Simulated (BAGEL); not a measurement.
# CH3S2 (methyldithio radical) at UHF/3-21G (density fitting with qzvpp-jkfit)

Aim: the electronic atomisation energy of CH3S2 (methyldithio radical) at UHF/3-21G (density fitting with qzvpp-jkfit), from 4 runs. 

The results are computed with BAGEL 1.2.2.

### 1 The molecule

CH3S2 has 6 atoms, charge 0, and is taken as a doublet. As SMILES, `CS[S]`. The shape is that of a PBE0-D4/def2-TZVP optimisation.

Bond lengths: C1–S2 1.804 Å, S2–S3 1.944 Å, C1–H4 1.092 Å, C1–H5 1.089 Å, C1–H6 1.089 Å. Angles: C1–S2–S3 106.2°, S2–C1–H4 107.3°, S2–C1–H5 109.6°, S2–C1–H6 109.6°, H4–C1–H5 110.1°, H4–C1–H6 110.1°, H5–C1–H6 110.1°.

### 2 The energy at UHF/3-21G (density fitting with qzvpp-jkfit)

input.json reads:

```json
{ "bagel": [

{
  "title": "molecule",
  "basis": "3-21g",
  "df_basis": "qzvpp-jkfit",
  "angstrom": "true",
  "geometry": [
    { "atom": "C", "xyz": [      -0.338500,       0.445000,      -0.186900 ] },
    { "atom": "S", "xyz": [       0.027700,      -0.841400,       1.023300 ] },
    { "atom": "S", "xyz": [       1.608000,      -1.765400,       0.369700 ] },
    { "atom": "H", "xyz": [      -1.223700,       0.978400,       0.164800 ] },
    { "atom": "H", "xyz": [       0.505800,       1.129500,      -0.260400 ] },
    { "atom": "H", "xyz": [      -0.537100,      -0.010200,      -1.156500 ] }
  ]
},

{ "title": "uhf", "nopen": 1 },

{ "title": "print", "file": "orbitals.molden", "orbitals": "true" }

]}
```

Command:

```console
BAGEL_NUM_THREADS=1 BAGEL input.json > input.out
```

Log:

```text
* using 1 threads per process

  ===============================================================
  ===============================================================

  *** Geometry ***

  { "atom" : "C", "xyz" : [     -0.639672,      0.840928,     -0.353190 ] },
  { "atom" : "S", "xyz" : [      0.052345,     -1.590016,      1.933757 ] },
  { "atom" : "S", "xyz" : [      3.038680,     -3.336123,      0.698632 ] },
  { "atom" : "H", "xyz" : [     -2.312458,      1.848908,      0.311427 ] },
  { "atom" : "H", "xyz" : [      0.955823,      2.134446,     -0.492085 ] },
  { "atom" : "H", "xyz" : [     -1.014972,     -0.019275,     -2.185468 ] },

  Number of auxiliary basis functions:      385

  Since a DF basis is specified, we compute 2- and 3-index integrals:
    o Being stored without compression. Storage requirement is 0.005 GB

  Number of basis functions:       41
  Number of electrons      :       41

    * METHOD: MOLECULE                             0.10

  *** Open-shell HF ***

  === Nuclear Repulsion ===
   142.5586837129

      * DIIS with orbital gradients will be used.

  === UHF iteration (3-21g) ===
      0       -830.42631174          0.02569009           0.06
      1       -830.46754460          0.01018766           0.06
      2       -830.47542185          0.00514589           0.05
      3       -830.47857828          0.00172203           0.04
      4       -830.47984571          0.00118576           0.05
      5       -830.48061294          0.00087936           0.05
      6       -830.48127486          0.00017486           0.05
      7       -830.48129014          0.00007479           0.05
      8       -830.48129509          0.00001983           0.04
      9       -830.48129670          0.00000602           0.05
     10       -830.48129734          0.00000221           0.05
     11       -830.48129782          0.00000143           0.05
     12       -830.48129798          0.00000103           0.06
     13       -830.48129804          0.00000065           0.06
     14       -830.48129806          0.00000018           0.05
     15       -830.48129806          0.00000004           0.05
     16       -830.48129806          0.00000002           0.06
     17       -830.48129806          0.00000002           0.05
     18       -830.48129806          0.00000001           0.05
     19       -830.48129806          0.00000001           0.05
    * SCF iteration converged.

    * S^2 (UHF) is 0.7550

    * Permanent dipole moment:
           (    0.413882,    -0.765811,     0.493917) a.u.

    * METHOD: UHF                                  1.11

    * METHOD: PRINT                                0.00

  ===============================================================
```

It took 2.4 s on 1 thread of Intel Xeon Platinum 8488C (Sapphire Rapids), shared host; peak memory 0.08 GiB.

### 3 The C atom at the same level

hf.json reads:

```json
{ "bagel": [

{
  "title": "molecule",
  "basis": "3-21g",
  "df_basis": "qzvpp-jkfit",
  "angstrom": true,
  "geometry": [
    { "atom": "C", "xyz": [       0.000000,       0.000000,       0.000000 ] }
  ]
},

{ "title": "uhf", "nopen": 2 },

{ "title": "print", "file": "orbitals.molden", "orbitals": true }

]}
```

Command:

```console
BAGEL_NUM_THREADS=1 BAGEL hf.json > hf.out
```

Log:

```text
* using 1 threads per process

  ===============================================================
  ===============================================================

  *** Geometry ***

  { "atom" : "C", "xyz" : [      0.000000,      0.000000,      0.000000 ] },

  Number of auxiliary basis functions:       75

  Since a DF basis is specified, we compute 2- and 3-index integrals:
    o Being stored without compression. Storage requirement is 0.000 GB

  Number of basis functions:        9
  Number of electrons      :        6

    * METHOD: MOLECULE                             0.02

  *** Open-shell HF ***

  === Nuclear Repulsion ===
     0.0000000000

      * DIIS with orbital gradients will be used.

  === UHF iteration (3-21g) ===
      0        -37.46717714          0.03032825           0.00
      1        -37.47958348          0.00946890           0.00
      2        -37.48086500          0.00334463           0.00
      3        -37.48107915          0.00007418           0.00
      4        -37.48108020          0.00001671           0.00
      5        -37.48108026          0.00000119           0.00
      6        -37.48108026          0.00000001           0.00
      7        -37.48108026          0.00000002           0.00
      8        -37.48108026          0.00000000           0.00
    * SCF iteration converged.

    * S^2 (UHF) is 2.0010

    * Permanent dipole moment:
           (    0.000000,     0.000000,    -0.000000) a.u.

    * METHOD: UHF                                  0.03

    * METHOD: PRINT                                0.00

  ===============================================================
```

Run time: 1.3 s. Hardware: 1 thread of Intel Xeon Platinum 8488C (Sapphire Rapids), shared host; peak memory 0.08 GiB.

### 4 The H atom

hf.json reads:

```json
{ "bagel": [

{
  "title": "molecule",
  "basis": "3-21g",
  "df_basis": "qzvpp-jkfit",
  "angstrom": true,
  "geometry": [
    { "atom": "H", "xyz": [       0.000000,       0.000000,       0.000000 ] }
  ]
},

{ "title": "uhf", "nopen": 1 },

{ "title": "print", "file": "orbitals.molden", "orbitals": true }

]}
```

Run the same way, it converges to -0.49620 Eh (log not shown).

### 5 The S atom at the same level

input.json reads:

```json
{ "bagel" : [

{
  "title" : "molecule",
  "basis" : "3-21g",
  "df_basis" : "qzvpp-jkfit",
  "angstrom" : "true",
  "geometry" : [
    { "atom" : "S", "xyz" : [    0.000000,    0.000000,    0.000000 ] }
  ]
},
{
  "title" : "uhf",
  "charge" : 0,
  "nopen" : 2
},
{
  "title" : "print",
  "file" : "orbitals.molden",
  "orbitals" : "true"
}

]}
```

Run the same way, it converges to -395.55134 Eh (log not shown).

### 6 Outcome

At UHF/3-21G (density fitting with qzvpp-jkfit):

```
                     quantity          value
       molecule: total energy  -830.48130 Eh
      molecule: dipole moment         2.54 D
               molecule: ⟨S²⟩          0.755
         C atom: total energy   -37.48108 Eh
        C atom: dipole moment         0.00 D
                 C atom: ⟨S²⟩          2.001
         H atom: total energy    -0.49620 Eh
        H atom: dipole moment         0.00 D
                 H atom: ⟨S²⟩          0.750
         S atom: total energy  -395.55134 Eh
        S atom: dipole moment         0.00 D
                 S atom: ⟨S²⟩          2.001
electronic atomisation energy      11.128 eV
```

What this shows: Taking the molecule apart into free atoms costs 11.13 eV (257 kcal/mol), before zero-point energy and without spin-orbit coupling. Hartree–Fock lacks the correlation of the bonding pairs, which as a rule makes this value much too low; in minimal bases other errors can mask that.
